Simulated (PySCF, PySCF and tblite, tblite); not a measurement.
# Ni(allyl)2 (C₆H₁₀Ni): a path driven as spin, and NMR exchange

Aim: the barrier and rate of spin in Ni(allyl)2 (C₆H₁₀Ni) (`[CH2]1=[CH]2[CH2-]->[Ni+2]<-1<-234<-[CH2]=[CH]->3[CH2-]->4`), and what it does to NMR lines.

Programs: PySCF 2.14.0 with density-fitted response routines of our own, and tblite 0.8.0. All values are computed, except where a source is named. Atoms count from 0 throughout.

## Step 1: The molecule as given

17 atoms, charge 0, multiplicity 1; geometry from: force field or distance geometry start.

Bonds of the start (Å): C10–C11 1.41, C10–H14 1.10, C11–H15 1.09, C11–H16 1.09, C1–C2 1.43, C1–H4 1.10, C1–H5 1.08, C2–C3 1.40, C2–H6 1.09, C3–H7 1.10, C3–H8 1.09, C9–C10 1.41, C9–H12 1.09, C9–H13 1.09, Ni0–C1 1.99, Ni0–C10 1.99, Ni0–C11 1.99, Ni0–C2 1.99, Ni0–C3 1.98, Ni0–C9 1.98.

## Step 2: GFN2-xTB relaxation, start minimum

Job settings and geometry (Å):

```
{"job": {"xc": "GFN2-xTB", "basis": "xTB", "kind": "relax"}, "charge": 0, "multiplicity": 1}
Ni     0.026300     0.026800    -0.002600
C     -1.111100     0.488600     1.563800
C      0.258500     0.379000     1.943900
C      0.979600    -0.748100     1.543900
H     -1.714800    -0.430000     1.588100
H     -1.659000     1.383200     1.828100
H      0.775000     1.263300     2.309500
H      0.475500    -1.720500     1.560400
H      2.041300    -0.812200     1.793900
C      0.964800    -0.715200    -1.578600
C      0.233500     0.433300    -1.935700
C     -1.120400     0.523900    -1.553800
H      0.451500    -1.681200    -1.599700
H      2.027400    -0.762900    -1.834400
H      0.756500     1.330800    -2.284100
H     -1.726900    -0.383700    -1.571800
H     -1.664600     1.436900    -1.780700
```

The run is started by

```
$ OMP_NUM_THREADS=1 python ens_run.py task.json out
```

One launch serves the whole session.

Standard output:

```text
step      E/eV     max force
  0    -616.72459    0.875
  1    -616.73630    0.251
  2    -616.73804    0.089
  3    -616.73877    0.059
  4    -616.73906    0.038
  5    -616.73920    0.029
  6    -616.73930    0.032
  7    -616.73936    0.023
  8    -616.73940    0.014
  9    -616.73942    0.010
 10    -616.73944    0.007
 11    -616.73945    0.008
 12    -616.73946    0.008
 13    -616.73947    0.009
 14    -616.73948    0.008
 15    -616.73949    0.006
 16    -616.73949    0.005
 17    -616.73949    0.004
 18    -616.73950    0.004
 19    -616.73950    0.005
 20    -616.73950    0.004
 21    -616.73950    0.003
 22    -616.73950    0.003
 23    -616.73950    0.003
```

The energy fell by 0.015 eV, and the atoms moved 0.01 Å (root mean square).

## Step 3: Relaxed scan, spin

Job settings and geometry (Å):

```
{"job": {"xc": "GFN2-xTB", "basis": "xTB", "coordinate": [["t", [9, [9, 10, 11], [1, 2, 3], 1], 1.0]], "kind": "drive"}, "charge": 0, "multiplicity": 1}
Ni     0.017979     0.029512    -0.000407
C     -1.104906     0.484834     1.576044
C      0.250792     0.384638     1.941213
C      0.982495    -0.753404     1.553045
H     -1.711771    -0.427885     1.583403
H     -1.652980     1.384397     1.833074
H      0.775742     1.262872     2.312415
H      0.472890    -1.723612     1.560275
H      2.038691    -0.805173     1.792203
C      0.967497    -0.713828    -1.582157
C      0.233914     0.434645    -1.934291
C     -1.118274     0.527202    -1.554129
H      0.456263    -1.682965    -1.608482
H      2.021486    -0.761092    -1.832081
H      0.756891     1.321379    -2.287712
H     -1.726997    -0.383814    -1.580374
H     -1.666721     1.434305    -1.781958
```

Standard output:

```text
point  coordinate     E/eV
  0   -146.800     -616.69154
  1   -132.700     -616.55235
  2   -118.400     -616.32637
  3   -104.000     -616.02400
  4    -88.000     -615.73771
  5    -71.100     -615.69578
  6    -55.900     -615.77808
  7    -41.000     -615.77895
  8    -26.000     -615.77860
  9    -11.000     -615.77506
 10      4.000     -615.77311
 11     19.000     -615.76601
```

The highest point is number 5, 23.0 kcal/mol above the first.

## Step 4: Nudged elastic band, leg 1

Changed since step 3:

```diff
@@ -1,2 +1,2 @@
-{"job": {"xc": "GFN2-xTB", "basis": "xTB", "coordinate": [["t", [9, [9, 10, 11], [1, 2, 3], 1], 1.0]], "kind": "drive"}, "charge": 0, "multiplicity": 1}
+{"job": {"xc": "GFN2-xTB", "basis": "xTB", "kind": "neb"}, "charge": 0, "multiplicity": 1}
 Ni     0.017979     0.029512    -0.000407
```

Standard output:

```text
image   E - E0 / eV
  0       0.0000
  1       0.2536
  2       0.7943
  3       0.9786
  4       0.9639
  5       0.9597
  6       0.9591
```

The highest point is number 3, 22.6 kcal/mol above the first.

## Step 5: Saddle search, leg 1

Job settings and geometry (Å):

```
{"job": {"xc": "GFN2-xTB", "basis": "xTB", "kind": "saddle"}, "charge": 0, "multiplicity": 1}
Ni    -0.476725    -0.791903    -0.329101
C     -1.014202    -0.229299     1.385885
C      0.010260     0.632899     1.968349
C      1.275116     0.254808     2.180455
H     -0.838328    -1.317617     1.636197
H     -2.035350     0.088207     1.620094
H     -0.285573     1.650017     2.198268
H      1.601607    -0.752469     1.963678
H      2.021606     0.934772     2.551539
C      0.125594    -1.223277    -2.273643
C      0.462800     0.060098    -1.881048
C     -0.540683     0.897139    -1.288698
H     -0.918024    -1.443427    -2.540957
H      0.870779    -1.884097    -2.698545
H      1.506451     0.362717    -1.841835
H     -1.533786     0.898204    -1.744443
H     -0.231542     1.863227    -0.906197
```

Standard output:

```text
step      E/eV     max force
  0    -615.76090   0.0284
  1    -615.76581   0.0332
  2    -615.76984   0.0884
  3    -615.76759   0.0277
  4    -615.77006   0.0319
  5    -615.77240   0.0445
  6    -615.77448   0.0316
  7    -615.77703   0.0652
  8    -615.77557   0.0183
  9    -615.77699   0.0233
 10    -615.77826   0.0269
 11    -615.77937   0.0184
 12    -615.78054   0.0368
 13    -615.78132   0.0406
 14    -615.78171   0.0395
 15    -615.78137   0.0429
 16    -615.78130   0.0041
 17    -615.78064   0.0290
 18    -615.78107   0.0037
lowest wavenumbers (cm-1): -23.6 58.4 107.2 138.7 218.2 249.9
```

Point group C1; 1 imaginary mode, 24i cm⁻¹, carried by C3, C11, C9, C1. 

## Step 6: Shieldings, start: PBE0/pcSseg-2+pcSseg-1 in chloroform

Job settings and geometry (Å):

```
{"job": {"kind": "nmr", "xc": "PBE0", "basis": {"default": "pcSseg-1", "Ni": "pcSseg-2"}, "solvent": "chloroform", "pop": false}, "charge": 0, "multiplicity": 1}
Ni     0.017979     0.029512    -0.000407
C     -1.104906     0.484834     1.576044
C      0.250792     0.384638     1.941213
C      0.982495    -0.753404     1.553045
H     -1.711771    -0.427885     1.583403
H     -1.652980     1.384397     1.833074
H      0.775742     1.262872     2.312415
H      0.472890    -1.723612     1.560275
H      2.038691    -0.805173     1.792203
C      0.967497    -0.713828    -1.582157
C      0.233914     0.434645    -1.934291
C     -1.118274     0.527202    -1.554129
H      0.456263    -1.682965    -1.608482
H      2.021486    -0.761092    -1.832081
H      0.756891     1.321379    -2.287712
H     -1.726997    -0.383814    -1.580374
H     -1.666721     1.434305    -1.781958
```

Standard output:

```text
coarse grid: 63240 points
cycle   1  E = -1716.9810726614  dE =  2.522e+01  |g| = 9.483e+00  |ddm| = 1.504e+01
cycle   2  E = -1496.5456007128  dE =  2.204e+02  |g| = 4.917e+01  |ddm| = 2.362e+01
cycle   3  E = -1633.0029957449  dE = -1.365e+02  |g| = 3.211e+01  |ddm| = 1.032e+01
cycle   4  E = -1663.7075441451  dE = -3.070e+01  |g| = 2.745e+01  |ddm| = 4.022e+00
cycle   5  E = -1682.4941969231  dE = -1.879e+01  |g| = 2.430e+01  |ddm| = 2.243e+00
cycle   6  E = -1699.6073183862  dE = -1.711e+01  |g| = 2.043e+01  |ddm| = 2.188e+00
cycle   7  E = -1717.6333241763  dE = -1.803e+01  |g| = 1.550e+01  |ddm| = 3.361e+00
cycle   8  E = -1724.7037065689  dE = -7.070e+00  |g| = 1.292e+01  |ddm| = 2.647e+00
cycle   9  E = -1729.0280743641  dE = -4.324e+00  |g| = 1.116e+01  |ddm| = 2.934e+00
cycle  10  E = -1637.1613905880  dE =  9.187e+01  |g| = 1.811e+01  |ddm| = 3.922e+01
cycle  11  E = -1740.6703925835  dE = -1.035e+02  |g| = 3.401e+00  |ddm| = 3.900e+01
cycle  12  E = -1721.8660330070  dE =  1.880e+01  |g| = 9.807e+00  |ddm| = 1.874e+01
cycle  13  E = -1742.1535149404  dE = -2.029e+01  |g| = 1.570e+00  |ddm| = 1.851e+01
cycle  14  E = -1742.2573844576  dE = -1.039e-01  |g| = 9.214e-01  |ddm| = 1.064e+00
cycle  15  E = -1742.3011314263  dE = -4.375e-02  |g| = 1.104e+00  |ddm| = 6.953e-01
cycle  16  E = -1742.3449004129  dE = -4.377e-02  |g| = 9.619e-01  |ddm| = 2.138e-01
cycle  17  E = -1742.3672219803  dE = -2.232e-02  |g| = 8.392e-01  |ddm| = 7.064e-02
cycle  18  E = -1742.4087033566  dE = -4.148e-02  |g| = 5.234e-01  |ddm| = 1.776e-01
cycle  19  E = -1742.4367749416  dE = -2.807e-02  |g| = 1.821e-01  |ddm| = 1.840e-01
cycle  20  E = -1742.4401665545  dE = -3.392e-03  |g| = 5.336e-02  |ddm| = 7.006e-02
cycle  21  E = -1742.4404737475  dE = -3.072e-04  |g| = 1.166e-02  |ddm| = 2.719e-02
cycle  22  E = -1742.4405088441  dE = -3.510e-05  |g| = 3.488e-03  |ddm| = 1.087e-02
cycle  23  E = -1742.4405123221  dE = -3.478e-06  |g| = 2.028e-03  |ddm| = 4.557e-03
final grid: 134008 points
cycle  24  E = -1742.4405083228  dE =  8.988e-06  |g| = 1.027e-02  |ddm| = 4.349e-03
cycle  25  E = -1742.4402547625  dE =  2.536e-04  |g| = 5.411e-02  |ddm| = 1.991e-02
cycle  26  E = -1742.4405178824  dE = -2.631e-04  |g| = 8.510e-04  |ddm| = 1.658e-02
cycle  27  E = -1742.4405180643  dE = -1.819e-07  |g| = 8.339e-05  |ddm| = 6.567e-04
cycle  28  E = -1742.4405180665  dE = -2.201e-09  |g| = 4.321e-05  |ddm| = 9.627e-05
cycle  29  E = -1742.4405180672  dE = -6.585e-10  |g| = 2.245e-05  |ddm| = 6.311e-05
converged SCF energy = -1742.4405180672

GIAO shielding tensors (ppm)
atom      isotropic    diamagn.    paramagn.     s11        s22        s33       span
  0 Ni   -1146.199    2295.971   -3442.169  -1321.407  -1161.460   -955.729    365.679
  1 C      126.888     252.224    -125.336     80.286    126.690    173.689     93.403
  2 C       57.485     256.627    -199.142    -27.484     28.829    171.110    198.593
  3 C      126.966     252.237    -125.271     80.360    126.781    173.758     93.398
  4 H       29.275      31.576      -2.301     23.686     24.428     39.710     16.024
  5 H       27.923      30.559      -2.637     23.012     26.317     34.440     11.428
  6 H       25.986      31.740      -5.754     21.818     24.595     31.544      9.726
  7 H       29.278      31.580      -2.302     23.691     24.434     39.709     16.018
  8 H       27.929      30.562      -2.633     23.021     26.310     34.455     11.434
  9 C      126.864     252.242    -125.378     80.182    126.676    173.733     93.551
 10 C       57.476     256.631    -199.155    -27.509     28.822    171.115    198.625
 11 C      126.979     252.223    -125.244     80.435    126.751    173.750     93.316
 12 H       29.272      31.579      -2.307     23.681     24.428     39.708     16.027
 13 H       27.920      30.558      -2.638     23.014     26.308     34.437     11.423
 14 H       25.984      31.738      -5.754     21.815     24.596     31.541      9.726
 15 H       29.275      31.574      -2.299     23.685     24.433     39.706     16.021
 16 H       27.930      30.560      -2.630     23.013     26.320     34.457     11.444
```

It took 59 s on 1 thread of Arm Neoverse V2, shared host; peak memory 1.2 GiB.

In short: HOMO -6.42 eV, LUMO -0.17 eV; dipole 0.24 D.

[end of part 1 of 2]
